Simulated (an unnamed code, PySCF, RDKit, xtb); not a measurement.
**SiNH4O2F: a search for the lowest isomer**

Only the formula SiNH4O2F is given. Aim: find the structure of lowest free energy at 298.15 K, then its properties.

Plan: many cheap relaxations first (GFN2-xTB), then density-functional screening, relaxation at B3LYP/6-31G*, vibrations and a final energy. The numbers are computed, not measured.

9 further runs of the same task are left out: 9 set aside as unsound or not needed.

## Step 1: Possible bonding patterns

A program enumerates the bonding patterns with one Lewis structure each (two rings at most, one unusual centre or charged pair), with their diastereomers. O–O, O–halogen and N–halogen bonds and N–N–N chains are not drawn. That gives 16 candidates.

c026 ONO[SiH2]F; c051 [O-][NH2+]O[SiH2]F; c262 ON[OH+][SiH-]F; c269 ON[Si@H](O)F; c326 [O-][NH2+][Si@H](O)F; c460 NO[Si-]([OH2+])F; c499 O[NH+](O)[SiH-]F; c574 N[Si](O)(O)F; c605 ON(O)[SiH2]F; c607 [O-][N@H+](O)[SiH2]F; c624 NO[Si@H](O)F; c736 O[NH2+][Si-](O)F; c831 N[OH+][Si-](O)F; c913 ON[Si-]([OH2+])F; c918 O=[Si@H-](F)[NH2+]O; c935 [NH3+][Si@-](=O)(O)F.

Candidates are built by distance geometry, with a force field where one applies, in up to four conformers (letters a to d). 5 starts with atoms placed at random are added, to find patterns that the rules miss.

## Step 2: Search with GFN2-xTB

All 45 starts are relaxed the same way. One of them, c149 (atoms placed at random), in full:

Contents of start.xyz:

```xyz
9
c149
F      0.941610    -1.274030     0.810120
N      1.606800    -0.091160     0.179440
O      0.711950     1.324240    -0.595440
O     -0.615370     0.937680    -0.957990
Si     0.157350    -1.411450    -1.116150
H      1.738020    -1.757540     0.287280
H      0.481880     0.072920     0.471640
H     -0.266470    -0.292470    -0.862160
H      0.398760    -1.688180     1.703170
```

Started as:

```console
$ xtb start.xyz --gfn 2 --opt
```

Standard output (excerpt; [...] marks lines left out):

```text
* xtb version 6.7.1
[...]
          :  # basis functions                  30          :
[...]
          :  # electrons                        32          :
[...]
          :  Hamiltonian                  GFN2-xTB          :
[...]
          :  net charge                          0          :
          :  unpaired electrons                  0          :
[...]
   *** convergence criteria satisfied after 19 iterations ***
[...]
   *** GEOMETRY OPTIMIZATION CONVERGED AFTER 71 ITERATIONS ***
[...]
   *** convergence criteria satisfied after 3 iterations ***
[...]
         ::                     SUMMARY                     ::
         :::::::::::::::::::::::::::::::::::::::::::::::::::::
         :: total energy             -19.390301945085 Eh    ::
         :: gradient norm              0.000241755198 Eh/a0 ::
         :: HOMO-LUMO gap              2.507148811972 eV    ::
         ::.................................................::
         :: SCC energy               -19.463058135574 Eh    ::
         :: -> isotropic ES            0.053775451684 Eh    ::
         :: -> anisotropic ES         -0.012823821927 Eh    ::
         :: -> anisotropic XC         -0.010187280632 Eh    ::
         :: -> dispersion             -0.004612133554 Eh    ::
         :: repulsion energy           0.072756190489 Eh    ::
         :: add. restraining           0.000000000000 Eh    ::
         :: total charge               0.000000000000 e     ::
         :::::::::::::::::::::::::::::::::::::::::::::::::::::
[...]
        16        2.0000           -0.3518774              -9.5751 (HOMO)
        17                         -0.2597414              -7.0679 (LUMO)
[...]
          | TOTAL ENERGY              -19.390301945085 Eh   |
          | GRADIENT NORM               0.000241755198 Eh/α |
          | HOMO-LUMO GAP               2.507148811972 eV   |
           -------------------------------------------------
[...]
```

## Step 3: What the search left

45 of the 45 relaxations converged; 5 ended on a minimum already found. 40 distinct structures remain, the lowest 22 here:

| label | start | SMILES after | spin | energy (kcal/mol) | note |
| --- | --- | --- | --- | --- | --- |
| c574a | drawn | N[Si](O)(O)F | singlet | 0.0 |  |
| c935a | drawn | [NH3][Si]([O])([OH])[F] ‡ | singlet | 12.3 |  |
| c326b | drawn | NO[Si@H](O)F | singlet | 49.6 | bonds changed |
| c624a | drawn | NO[Si@H](O)F | singlet | 49.6 |  |
| c725 | random | ON[Si@H](O)F | singlet | 60.4 |  |
| c269a | drawn | ON[Si@H](O)F | singlet | 60.5 |  |
| c269b | drawn | ON[Si@H](O)F | singlet | 62.6 |  |
| c269c | drawn | ON[Si@H](O)F | singlet | 62.8 |  |
| c918c | drawn | [O][SiH]([F])[NH2][OH] ‡ | singlet | 67.6 |  |
| c918b | drawn | [O][SiH]([F])[NH2][OH] ‡ | singlet | 70.9 |  |
| c918a | drawn | [O][SiH]([F])[NH2][OH] ‡ | singlet | 77.2 |  |
| c026b | drawn | ONO[SiH2]F | singlet | 96.4 |  |
| c607c | drawn | ONO[SiH2]F | singlet | 97.5 | bonds changed |
| c026d | drawn | ONO[SiH2]F | singlet | 98.5 |  |
| c026a | drawn | ONO[SiH2]F | singlet | 98.7 |  |
| c607a | drawn | ONO[SiH2]F | singlet | 100.4 | bonds changed |
| c607b | drawn | ONO[SiH2]F | singlet | 100.4 | bonds changed |
| c156 | random | O/N=[Si](/O)F.[H][H] | singlet | 106.3 | fell apart |
| c455 | random | O.O/N=[SiH]/F | singlet | 108.1 | fell apart |
| c736a | drawn | [NH2][OH].[OH][Si][F] ‡ | singlet | 108.3 | fell apart |
| c831a | drawn | [NH2][OH].[OH][Si][F] ‡ | singlet | 108.8 | fell apart |
| c736c | drawn | [NH2][OH].[OH][Si][F] ‡ | singlet | 109.3 | fell apart |

‡ marks the bonded skeleton alone, with all bonds drawn single: no Lewis structure was assigned that passes a check against the bond lengths.

## Step 4: Second filter: single points

A choice of the minima (the low ones first, few conformers of a pattern, up to a cap) and the lowest that fell apart get a single point at r2SCAN-D4/def2-SVP on the tight-binding geometry, and one at HF/STO-3G for comparison. The lowest singlets are also tried as triplets at the same geometry (label ending in t). The first, c574a:

Contents of input.yaml:

```yaml
crystal:
  periodic: [false, false, false]
  atoms:
    - {symbol: F, position_ang: [-0.849457, 0.117080, 1.498566]}
    - {symbol: "N", position_ang: [0.982396, -1.772741, 1.549811]}
    - {symbol: O, position_ang: [1.432926, 0.685341, 0.350425]}
    - {symbol: O, position_ang: [-0.240664, -0.948986, -0.820754]}
    - {symbol: Si, position_ang: [0.351686, -0.490193, 0.607765]}
    - {symbol: H, position_ang: [1.762615, -2.290169, 1.181879]}
    - {symbol: H, position_ang: [0.319654, -2.406021, 1.964768]}
    - {symbol: H, position_ang: [1.848080, 1.105278, 1.097822]}
    - {symbol: H, position_ang: [-0.499796, -0.292871, -1.462952]}
basis:
  gaussian:
    orbitals: def2-SVP
scf:
  lower_state_search: "off"
hamiltonian:
  xc: r2scan
  dispersion: d4
output:
  orbitals: {seedname: orbitals}
```

Started as:

```console
$ dft run input.yaml --threads 1 --pin off --max-ram 2610MiB --events-out events.jsonl --progress --plain --runs-dir runs
```

Standard output (excerpt; [...] marks lines left out):

```text
Warning: RAYON_NUM_THREADS=1 ignored (pool sized by the plan → 1); use --threads N
Functional definition: r2SCAN
  name "r2SCAN"
[...]
1034 factors; their error is unknown
[...]
mean field -16235.26154701 eV, -596.6348571973 hartree, gradient 4.3e-6 eV, S^2 0.000000; 0 other end points of the search recorded, 0 dependent functions left out
reference -16235.26155552 eV, -596.6348575099 hartree; 25, 25 occupied and 69, 69 virtual orbitals, 1034 factors
Total energy: -16235.30318415 eV, -596.6363873337 hartree
Checks for a lower state left out: stability, starts, cluster_reference, orbital_swaps, neighbouring_geometries, increment
```

It took 1.7 s on 1 thread of Intel Xeon Platinum 8488C (Sapphire Rapids), shared host.

Relative energies in kcal/mol, each column from its lowest structure that stays in one piece:

| label | SMILES | spin | GFN2-xTB | HF/STO-3G | r2SCAN-D4/def2-SVP |
| --- | --- | --- | --- | --- | --- |
| c574a | N[Si](O)(O)F | singlet | 0.0 | 0.0 | 0.0 |
| c935a | [NH3][Si]([O])([OH])[F] ‡ | singlet | 12.3 | 77.1 | 29.3 |
| c624a | NO[Si@H](O)F | singlet | 49.6 | 38.3 | 70.9 |
| c326b | NO[Si@H](O)F | singlet | 49.6 | 43.3 | 73.6 |
| c156 | O/N=[Si](/O)F.[H][H] | singlet | 106.3 | 140.5 | 149.1 |
| c574at | N[Si](O)(O)F | triplet | – | – | 161.8 |
| c935at | [NH3][Si]([O])([OH])[F] ‡ | triplet | – | – | 173.7 |
| c624at | NO[Si@H](O)F | triplet | – | – | 204.3 |

‡ marks the bonded skeleton alone, with all bonds drawn single: no Lewis structure was assigned that passes a check against the bond lengths.

## Step 5: Relaxing the best candidates

3 candidates are relaxed at B3LYP/6-31G* (chosen among the lowest in one piece). The first, c574a:

Changes to input.yaml since step 4:

```diff
@@ -13,10 +13,6 @@
 basis:
-  gaussian:
-    orbitals: def2-SVP
-scf:
-  lower_state_search: "off"
-hamiltonian:
-  xc: r2scan
-  dispersion: d4
-output:
-  orbitals: {seedname: orbitals}
+  gaussian: {orbitals: 6-31G_st_-spherical.json}
+hamiltonian: {xc: {name: B3LYP}}
+relax: {f_tol: 0.003}
+magnetization: {spin_polarized: false, initial_magnetization: 0}
+scf: {lower_state_search: "off"}
```

The basis set 6-31G* is read from a file made from the Basis Set Exchange's data (not shown).

Started as:

```console
$ dft run input.yaml --threads 1 --pin off --max-ram 2610MiB --events-out events.jsonl --progress --plain --runs-dir runs
```

Standard output (excerpt; [...] marks lines left out):

```text
Warning: RAYON_NUM_THREADS=1 ignored (pool sized by the plan → 1); use --threads N
[...]
Functional definition: B3LYP
  name "B3LYP"
[...]
870 factors; integrals over basis functions are off by at most 3.5e-4 eV
[...]
mean field -16248.24958712 eV, -597.1121588676 hartree, gradient 3.3e-6 eV, S^2 0.000000; 0 other end points of the search recorded, 0 dependent functions left out
[...]
Atom 5 at     1.660559    -2.394765     1.053364 Å, force    -0.001101     0.000290     0.000418 eV/Å
Atom 6 at     0.422947    -2.278024     2.168843 Å, force     0.000998     0.000718    -0.001220 eV/Å
Atom 7 at     1.846912     1.056156     1.093260 Å, force    -0.000336    -0.000681    -0.000948 eV/Å
Atom 8 at    -0.313117    -0.237639    -1.506783 Å, force    -0.000324     0.001104    -0.001412 eV/Å
Dipole moment:     0.301663    -0.102889     0.071447 e Å
Checks for a lower state left out: stability, starts, cluster_reference, orbital_swaps, neighbouring_geometries, increment
```

Run time: 34 s. Hardware: 1 thread of Intel Xeon Platinum 8488C (Sapphire Rapids), shared host.

Energy change by step (eV): 0.0000, -0.0369, -0.0559, -0.0599, -0.0641, -0.0643, -0.0669, -0.0662, -0.0682, -0.0683, -0.0684, -0.0684, -0.0684.

After the run. Bond lengths: F1–Si5 1.610 Å, N2–Si5 1.708 Å, O3–Si5 1.651 Å, O4–Si5 1.645 Å, N2–H6 1.013 Å, N2–H7 1.013 Å, O3–H8 0.968 Å, O4–H9 0.968 Å. Some angles: F1–Si5–N2 104.6°, F1–Si5–O3 109.8°, F1–Si5–O4 110.6°, N2–Si5–O3 113.2°, N2–Si5–O4 113.5°, O3–Si5–O4 105.3°, Si5–N2–H6 119.6°, Si5–N2–H7 118.5°, Si5–O3–H8 114.9°, Si5–O4–H9 114.8°.

## Step 6: The relaxed candidates

| label | spin | r2SCAN-D4/def2-SVP (kcal/mol) | B3LYP/6-31G*, relaxed (kcal/mol) | time |
| --- | --- | --- | --- | --- |
| c574a | singlet | 0.0 | 0.0 | 34 s |
| c935a | singlet | 29.3 | 23.0 | 2.9 min |
| c624a | singlet | 70.9 | 61.7 | 45 s |

c574a: Bond lengths: F1–Si5 1.610 Å, N2–Si5 1.708 Å, O3–Si5 1.651 Å, O4–Si5 1.645 Å, N2–H6 1.013 Å, N2–H7 1.013 Å, O3–H8 0.968 Å, O4–H9 0.968 Å. Some angles: F1–Si5–N2 104.6°, F1–Si5–O3 109.8°, F1–Si5–O4 110.6°, N2–Si5–O3 113.2°, N2–Si5–O4 113.5°, O3–Si5–O4 105.3°, Si5–N2–H6 119.6°, Si5–N2–H7 118.5°, Si5–O3–H8 114.9°, Si5–O4–H9 114.8°.

c935a: Bond lengths: F1–Si5 1.615 Å, N2–Si5 1.966 Å, O3–Si5 1.532 Å, O4–Si5 1.662 Å, N2–H6 1.021 Å, N2–H7 1.022 Å, N2–H8 1.021 Å, O4–H9 0.968 Å. Some angles: F1–Si5–N2 92.4°, F1–Si5–O3 123.0°, F1–Si5–O4 104.9°, N2–Si5–O3 108.9°, N2–Si5–O4 95.1°, O3–Si5–O4 124.0°, Si5–N2–H6 108.7°, Si5–N2–H7 111.2°, Si5–N2–H8 110.5°, Si5–O4–H9 111.8°.

c624a: Bond lengths: N2–O3 1.460 Å, F1–Si5 1.610 Å, O3–Si5 1.673 Å, O4–Si5 1.641 Å, N2–H6 1.021 Å, N2–H7 1.022 Å, Si5–H8 1.468 Å, O4–H9 0.971 Å. Some angles: N2–O3–Si5 107.5°, F1–Si5–O3 108.3°, F1–Si5–O4 110.4°, O3–Si5–O4 111.7°, O3–N2–H6 102.6°, O3–N2–H7 103.3°, F1–Si5–H8 109.1°, O3–Si5–H8 107.2°, O4–Si5–H8 110.1°, Si5–O4–H9 111.8°.

## Step 7: Harmonic analysis of the finalists

The lowest few in one piece go on as finalists. Harmonic vibrations at B3LYP/6-31G* test each finalist and give the zero-point energy and the thermal terms. The first, c574a:

Contents of input.yaml:

```yaml
crystal:
  periodic: [false, false, false]
  atoms:
    - {symbol: F, position_ang: [-0.900932, 0.034408, 1.556352]}
    - {symbol: "N", position_ang: [1.002225, -1.774451, 1.508437]}
    - {symbol: O, position_ang: [1.355048, 0.741914, 0.321638]}
    - {symbol: O, position_ang: [-0.267678, -0.948628, -0.851359]}
    - {symbol: Si, position_ang: [0.301476, -0.492254, 0.623579]}
    - {symbol: H, position_ang: [1.660559, -2.394765, 1.053364]}
    - {symbol: H, position_ang: [0.422947, -2.278024, 2.168843]}
    - {symbol: H, position_ang: [1.846912, 1.056156, 1.093260]}
    - {symbol: H, position_ang: [-0.313117, -0.237639, -1.506783]}
basis:
  gaussian:
    orbitals: 6-31G_st_-spherical.json
hamiltonian:
  xc: {name: B3LYP}
phonons: {}
scf:
  lower_state_search: "off"
```

The basis set 6-31G* is read from a file made from the Basis Set Exchange's data (not shown).

Started as:

```console
$ dft run input.yaml --threads 1 --pin off --max-ram 2610MiB --events-out events.jsonl --progress --plain --runs-dir runs
```

Standard output (excerpt; [...] marks lines left out):

```text
Warning: RAYON_NUM_THREADS=1 ignored (pool sized by the plan → 1); use --threads N
[... 2 set-up lines as earlier in the session ...]
[...]
873 factors; integrals over basis functions are off by at most 3.7e-4 eV
[...]
mean field -16248.31805729 eV, -597.1146750998 hartree, gradient 1.7e-6 eV, S^2 0.000000; 0 other end points of the search recorded, 0 dependent functions left out
[...]
Atom 7 at     1.846912     1.056156     1.093260 Å, force    -0.000321    -0.000679    -0.000930 eV/Å
Atom 8 at    -0.313117    -0.237639    -1.506783 Å, force    -0.000327     0.001071    -0.001431 eV/Å
Dipole moment:     0.301664    -0.102890     0.071445 e Å
Vibrations: 147.19 183.11 225.46 299.73 345.99 352.14 367.28 391.17 456.48 754.15 839.74 859.66 869.84 963.80 972.66 1015.96 1625.87 3571.18 3662.17 3794.66 3803.71 cm⁻¹, zero-point energy 1.580919 eV
Checks for a lower state left out: stability, starts, cluster_reference, orbital_swaps, neighbouring_geometries, increment
```

Run time: 2 min. Hardware: 1 thread of Intel Xeon Platinum 8488C (Sapphire Rapids), shared host.

## Step 8: Thermal terms of the finalists

At 298.15 K and 1 atm, ideal gas, rigid rotor and harmonic oscillator:

| label | SMILES | spin | point group | lowest mode (cm⁻¹) | zero-point (kcal/mol) | G − E (kcal/mol) |
| --- | --- | --- | --- | --- | --- | --- |
| c574a | N[Si](O)(O)F | singlet | C1 | 147 | 36.5 | 17.1 |
| c935a | [NH3][Si]([O])([OH])[F] ‡ | singlet | C1 | 42 | 38.2 | 18.2 |
| c624a | NO[Si@H](O)F | singlet | C1 | 61 | 36.6 | 17.0 |

Chiral structures get −RT ln 2 for their mirror image.

‡ marks the bonded skeleton alone, with all bonds drawn single: no Lewis structure was assigned that passes a check against the bond lengths.

## Step 9: The final energy

Each finalist gets a single point at CCSD(T)/def2-SVP + MP2/def2-TZVPP - MP2/def2-SVP.

c574a, CCSD(T)/def2-SVP:

Changes to input.yaml since step 7:

```diff
@@ -1 +1,3 @@
+basis:
+  gaussian: {orbitals: def2-SVP}
 crystal:
@@ -12,9 +14,2 @@
     - {symbol: H, position_ang: [-0.313117, -0.237639, -1.506783]}
-basis:
-  gaussian:
-    orbitals: 6-31G_st_-spherical.json
-hamiltonian:
-  xc: {name: B3LYP}
-phonons: {}
-scf:
-  lower_state_search: "off"
+correlation: {method: ccsd_t, frozen_orbitals: {Si: 5, "N": 1, O: 1, H: 0, F: 1}}
```

Started as:

```console
$ dft run input.yaml --threads 1 --pin off --max-ram 2610MiB --events-out events.jsonl --progress --plain --runs-dir runs
```

Standard output (excerpt; [...] marks lines left out):

```text
Warning: RAYON_NUM_THREADS=1 ignored (pool sized by the plan → 1); use --threads N
Functional definition: HF
  name "HF"
[...]
902 factors; integrals over basis functions are off by at most 8.0e-4 eV
[...]
mean field -16183.90016610 eV, -594.7473612627 hartree, gradient 1.8e-6 eV, S^2 0.000000; 0 other end points of the search recorded, 0 dependent functions left out
9 core orbitals not correlated: weight in the atoms' cores, before any rotation towards them, 1.000 or more for the frozen orbitals, at most 0.000 for the correlated occupied ones
reference -16183.90016610 eV, -594.7473612627 hartree; 16, 16 occupied and 69, 69 virtual orbitals, 902 factors
second order -22.26907407 eV of doubles, -0.00000000 eV of singles
cycle   1  -22.41133152 eV  change   -1.4e-1 eV  update   9.1e-2
[...]
cycle   9  -22.94376249 eV  change    5.8e-6 eV  update   8.0e-6
perturbative correction -0.44337956 eV, -0.0162938984 hartree
Total energy: -16207.28730816 eV, -595.6068228808 hartree
```

Wall time 8.7 s (1 thread of Intel Xeon Platinum 8488C (Sapphire Rapids), shared host).

## Step 10: c574a at MP2/def2-TZVPP

Changes to input.yaml since step 9:

```diff
@@ -1,3 +1 @@
-basis:
-  gaussian: {orbitals: def2-SVP}
 crystal:
@@ -14,2 +12,4 @@
     - {symbol: H, position_ang: [-0.313117, -0.237639, -1.506783]}
-correlation: {method: ccsd_t, frozen_orbitals: {Si: 5, "N": 1, O: 1, H: 0, F: 1}}
+basis:
+  gaussian: {orbitals: def2-TZVPP}
+correlation: {method: mp2, frozen_orbitals: {Si: 5, "N": 1, O: 1, H: 0, F: 1}}
```

Started as:

```console
$ dft run input.yaml --threads 1 --pin off --max-ram 2610MiB --events-out events.jsonl --progress --plain --runs-dir runs
```

Standard output (excerpt; [...] marks lines left out):

```text
Warning: RAYON_NUM_THREADS=1 ignored (pool sized by the plan → 1); use --threads N
[... 2 set-up lines as earlier in the session ...]
[...]
1359 factors; integrals over basis functions are off by at most 1.1e-3 eV
[...]
mean field -16197.88798460 eV, -595.2614041112 hartree, gradient 2.7e-6 eV, S^2 0.000000; 0 other end points of the search recorded, 0 dependent functions left out
9 core orbitals not correlated: weight in the atoms' cores, before any rotation towards them, 1.000 or more for the frozen orbitals, at most 0.000 for the correlated occupied ones
reference -16197.88798460 eV, -595.2614041112 hartree; 16, 16 occupied and 197, 197 virtual orbitals, 1359 factors
second order -28.84777803 eV of doubles, -0.00000000 eV of singles
Total energy: -16226.73576263 eV, -596.3215404001 hartree
```

Wall time 6.6 s (1 thread of Intel Xeon Platinum 8488C (Sapphire Rapids), shared host).

## Step 11: c935a at CCSD(T)/def2-SVP

Contents of input.yaml:

```yaml
basis:
  gaussian:
    orbitals: def2-SVP
crystal:
  periodic: [false, false, false]
  atoms:
    - {symbol: F, position_ang: [1.053424, 0.761268, 1.871348]}
    - {symbol: N, position_ang: [-0.522273, -1.043168, 0.870139]}
    - {symbol: O, position_ang: [0.990075, 0.621693, -0.890642]}
    - {symbol: O, position_ang: [2.146243, -1.330179, 0.784912]}
    - {symbol: Si, position_ang: [1.130036, -0.052037, 0.477657]}
    - {symbol: H, position_ang: [-0.939787, -1.344722, -0.011774]}
    - {symbol: H, position_ang: [-0.332858, -1.864949, 1.447445]}
    - {symbol: H, position_ang: [-1.192270, -0.444728, 1.356177]}
    - {symbol: H, position_ang: [2.812270, -1.434594, 0.090456]}
correlation:
  method: ccsd_t
  frozen_orbitals: {Si: 5, "N": 1, O: 1, H: 0, F: 1}
```

Started as:

```console
$ dft run input.yaml --threads 1 --pin off --max-ram 2610MiB --events-out events.jsonl --progress --plain --runs-dir runs
```

Standard output (excerpt; [...] marks lines left out):

```text
Warning: RAYON_NUM_THREADS=1 ignored (pool sized by the plan → 1); use --threads N
[... 2 set-up lines as earlier in the session ...]
[...]
899 factors; integrals over basis functions are off by at most 8.2e-4 eV
[...]
mean field -16182.41050467 eV, -594.6926172148 hartree, gradient 2.2e-6 eV, S^2 0.000000; 0 other end points of the search recorded, 0 dependent functions left out
9 core orbitals not correlated: weight in the atoms' cores, before any rotation towards them, 1.000 or more for the frozen orbitals, at most 0.000 for the correlated occupied ones
reference -16182.41050467 eV, -594.6926172148 hartree; 16, 16 occupied and 69, 69 virtual orbitals, 899 factors
second order -22.63572581 eV of doubles, -0.00000000 eV of singles
cycle   1  -22.59701418 eV  change    3.9e-2 eV  update   1.1e-1
[...]
cycle   9  -23.22260745 eV  change    2.2e-5 eV  update   2.3e-5
perturbative correction -0.49897732 eV, -0.0183370784 hartree
Total energy: -16206.13208944 eV, -595.5643693762 hartree
```

Wall time 9 s (1 thread of Intel Xeon Platinum 8488C (Sapphire Rapids), shared host).

## Step 12: Putting it together

Energies in kcal/mol from c574a; G adds the thermal terms to the CCSD(T)/def2-SVP + MP2/def2-TZVPP - MP2/def2-SVP energy. The columns left of the relaxed level are at the tight-binding geometries.

| label | SMILES | spin | GFN2-xTB | HF/STO-3G | r2SCAN-D4/def2-SVP | B3LYP/6-31G* | HF/def2-SVP | MP2/def2-SVP | CCSD(T)/def2-SVP + MP2/def2-TZVPP - MP2/def2-SVP | G | share at equilibrium | T1 |
| --- | --- | --- | --- | --- | --- | --- | --- | --- | --- | --- | --- | --- |
| c574a | N[Si](O)(O)F | singlet | 0.0 | 0.0 | 0.0 | 0.0 | 0.0 | 0.0 | 0.0 | 0.0 | 100.0 % | 0.011 |
| c935a | [NH3][Si]([O])([OH])[F] ‡ | singlet | 12.3 | 77.1 | 29.3 | 23.0 | 34.4 | 25.9 | 27.2 | 28.4 | < 0.1 % | 0.013 |
| c624a | NO[Si@H](O)F | singlet | 49.6 | 38.3 | 70.9 | 61.7 | 73.9 | 71.3 | 74.0 | 73.9 | < 0.1 % | 0.012 |

‡ marks the bonded skeleton alone, with all bonds drawn single: no Lewis structure was assigned that passes a check against the bond lengths.

Lowest found: c574a, `N[Si](O)(O)F`, a singlet of point group C1. Bond lengths: F1–Si5 1.610 Å, N2–Si5 1.708 Å, O3–Si5 1.651 Å, O4–Si5 1.645 Å, N2–H6 1.013 Å, N2–H7 1.013 Å, O3–H8 0.968 Å, O4–H9 0.968 Å. Some angles: F1–Si5–N2 104.6°, F1–Si5–O3 109.8°, F1–Si5–O4 110.6°, N2–Si5–O3 113.2°, N2–Si5–O4 113.5°, O3–Si5–O4 105.3°, Si5–N2–H6 119.6°, Si5–N2–H7 118.5°, Si5–O3–H8 114.9°, Si5–O4–H9 114.8°.

```xyz
9

F    -0.9009    0.0344    1.5564
N     1.0022   -1.7745    1.5084
O     1.3550    0.7419    0.3216
O    -0.2677   -0.9486   -0.8514
Si    0.3015   -0.4923    0.6236
H     1.6606   -2.3948    1.0534
H     0.4229   -2.2780    2.1688
H     1.8469    1.0562    1.0933
H    -0.3131   -0.2376   -1.5068
```

(Continued in part 2 of 2.)
